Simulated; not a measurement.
# Ba2Tl5V3O12: relaxation of cell and atoms with PBE

Crystal: Ba2Tl5V3O12.

```
Ba V Tl O
1.0
     6.49009   -6.67692    0.00000
     6.49009    6.67692    0.00000
    -2.00957    0.00000    5.73760
Ba V Tl O
2 3 5 12
Direct
  0.47917 0.52083 0.00000
  0.79264 0.20736 0.00000
  0.65694 0.94605 0.25735
  0.05395 0.34306 0.74265
  0.57442 0.42558 0.50000
  0.49835 0.85629 0.63726
  0.14371 0.50165 0.36274
  0.01508 0.98492 0.50000
  0.30964 0.12677 0.21892
  0.87323 0.69036 0.78108
  0.00390 0.26325 0.44275
  0.59719 0.60676 0.67706
  0.91333 0.42820 0.84635
  0.52536 0.79943 0.20594
  0.68766 0.41628 0.31356
  0.09251 0.20316 0.88601
  0.58372 0.31234 0.68644
  0.79684 0.90749 0.11399
  0.57180 0.08667 0.15365
  0.20057 0.47464 0.79406
  0.73675 0.99610 0.55725
  0.39324 0.40281 0.32294
```

The cell was built by a generator and needn't be a form met in nature.

- Program: an electronic-structure code
- Task: relaxation of cell and atoms
- Functional: PBE
- Potentials or basis: built-in PAW
- Cutoff: 420 eV (not typed: the program's choice for these potentials)
- k mesh: 2 × 2 × 4
- Occupations: fermi-dirac, width 0.05 eV
- Spin: collinear spin, ferromagnetic start
- Starting moments: [0.0, 0.0, 2.0, 2.0, 2.0, 0.0, 0.0, 0.0, 0.0, 0.0, 0.0, 0.0, 0.0, 0.0, 0.0, 0.0, 0.0, 0.0, 0.0, 0.0, 0.0, 0.0] μB
- Target pressure: 5 GPa
- Target pressure (GPa): 5

```yaml
Relaxed_volume: 17.54 Å³/atom
Relaxed_cell: a = 8.144 Å, b = 8.144 Å, c = 6.186 Å, α = 102.00°, β = 102.00°, γ = 97.56°
Space_group_after_relaxing_to_0.05_Å: C2 (No. 5)
Energy_change_on_relaxing_the_enthalpy_is_what_falls: +67.5 meV/atom
Ionic_steps: 17
Pressure_after_relaxing: 5.0 GPa
Largest_force_after_relaxing: 0.007 eV/Å
Band_gap_on_the_k_mesh: 2.58 eV, direct
Net_moment: 0.00 μB per cell
Absolute_moment: 0.00 μB per cell
```

Forces on the atoms (eV/Å):
```
Ba   0.000 -0.002  0.000
Ba   0.000 -0.001  0.000
V    0.000 -0.003  0.001
V    0.000 -0.003 -0.001
V    0.000  0.007  0.000
Tl   0.000  0.001  0.000
Tl   0.000  0.001  0.000
Tl   0.000  0.000  0.000
Tl   0.000  0.000  0.000
Tl   0.000  0.000  0.000
O    0.000  0.001  0.002
O   -0.001 -0.002  0.000
O   -0.001  0.002 -0.002
O    0.001 -0.001 -0.001
O   -0.001 -0.001 -0.001
O    0.002  0.002 -0.001
O    0.001 -0.001  0.001
O   -0.002  0.002  0.001
O    0.001  0.002  0.002
O   -0.001 -0.001  0.001
O    0.000  0.001 -0.002
O    0.001 -0.002  0.000
```

Step by step:
```tsv
step	energy change (eV)	largest force (eV/Å)	volume (Å³)
1	0.0000	0.0050	497.26
2	1.1064	0.8505	430.02
3	0.6534	0.3191	428.42
4	0.9735	0.3434	411.53
5	1.0182	0.4901	407.70
6	1.1381	0.2703	399.92
7	1.3235	0.4356	391.41
8	1.3883	0.1099	387.62
9	1.3237	0.0935	389.63
10	1.3395	0.0613	388.88
11	1.3456	0.0125	388.66
12	1.3361	0.0078	388.98
13	1.3932	0.0068	388.98
14	1.4823	0.0247	385.77
15	1.4783	0.0121	385.90
16	1.4786	0.0074	385.89
17	1.4858	0.0075	385.89
```

Final structure:
```cif
data_structure
_symmetry_space_group_name_H-M 'P 1'
_symmetry_Int_Tables_number 1
_cell_length_a 8.1438
_cell_length_b 8.1438
_cell_length_c 6.1856
_cell_angle_alpha 102.002
_cell_angle_beta 102.002
_cell_angle_gamma 97.564
_cell_volume 385.89
loop_
_atom_site_label
_atom_site_type_symbol
_atom_site_fract_x
_atom_site_fract_y
_atom_site_fract_z
_atom_site_occupancy
Ba1 Ba 0.49453 0.50547 0.00000 1
Ba2 Ba 0.80356 0.19644 0.00000 1
V1 V 0.62892 0.92565 0.31351 1
V2 V 0.07435 0.37108 0.68649 1
V3 V 0.58517 0.41483 0.50000 1
Tl1 Tl 0.44212 0.85355 0.71044 1
Tl2 Tl 0.14645 0.55788 0.28956 1
Tl3 Tl 0.04009 0.95991 0.50000 1
Tl4 Tl 0.26251 0.08485 0.16113 1
Tl5 Tl 0.91515 0.73749 0.83887 1
O1 O 0.01830 0.25205 0.40561 1
O2 O 0.60983 0.61584 0.68042 1
O3 O 0.90808 0.42845 0.79881 1
O4 O 0.44265 0.78691 0.28392 1
O5 O 0.72380 0.43403 0.32610 1
O6 O 0.16978 0.24800 0.85041 1
O7 O 0.56597 0.27620 0.67390 1
O8 O 0.75200 0.83022 0.14959 1
O9 O 0.57155 0.09192 0.20119 1
O10 O 0.21309 0.55735 0.71608 1
O11 O 0.74795 0.98170 0.59439 1
O12 O 0.38416 0.39017 0.31958 1
```

Levels at points of the mesh, in eV from the valence-band top:
Spin up:
```tsv
k point	band 96	band 97	band 98	band 99	band 100	band 101
(0.00, 0.00, 0.00)	-0.50	-0.37	-0.21	2.72	2.77	2.98
(0.00, 0.00, -0.50)	-0.39	-0.38	-0.15	2.82	2.99	3.07
(0.00, -0.50, 0.00)	-0.46	-0.44	-0.31	2.66	2.91	3.15
(0.00, -0.50, -0.50)	-0.46	-0.39	0.00	2.58	2.92	3.07
(-0.50, -0.50, 0.00)	-0.53	-0.47	-0.05	2.85	2.86	3.12
(-0.50, -0.50, -0.50)	-0.46	-0.43	-0.05	2.73	2.81	3.07
```
Spin down:
| k point | band 94 | band 95 | band 96 | band 97 | band 98 | band 99 | band 100 | band 101 | band 102 | band 103 |
| --- | --- | --- | --- | --- | --- | --- | --- | --- | --- | --- |
| (0.00, 0.00, 0.00) | -0.65 | -0.57 | -0.50 | -0.37 | -0.21 | 2.72 | 2.77 | 2.98 | 3.10 | 3.18 |
| (0.00, 0.00, -0.50) | -0.65 | -0.47 | -0.39 | -0.38 | -0.15 | 2.82 | 2.99 | 3.07 | 3.12 | 3.41 |
| (0.00, -0.50, 0.00) | -0.69 | -0.55 | -0.46 | -0.44 | -0.31 | 2.66 | 2.91 | 3.15 | 3.27 | 3.31 |
| (0.00, -0.50, -0.50) | -0.68 | -0.46 | -0.46 | -0.39 | 0.00 | 2.58 | 2.92 | 3.07 | 3.23 | 3.25 |
| (-0.50, -0.50, 0.00) | -0.64 | -0.61 | -0.53 | -0.47 | -0.05 | 2.85 | 2.86 | 3.12 | 3.14 | 3.27 |
| (-0.50, -0.50, -0.50) | -0.69 | -0.59 | -0.46 | -0.43 | -0.05 | 2.73 | 2.81 | 3.07 | 3.10 | 3.38 |

Run time: 5.4 min on 8 threads of AMD EPYC 7R43 64-Core Processor (Zen 3), on a shared host, peak memory 2.8 GiB.

Caveat: the volume moved by over 15 %; the plane-wave basis is chosen anew once the cell has moved, so the energies of steps on either side of that aren't comparable; the pressure holds a Pulay correction of +0.4 GPa for the finite cutoff; spin-orbit coupling is left out, which as a rule narrows the gap of such compounds by several tenths of an eV; the starting moments weren't kept. A k mesh can miss the band edges.
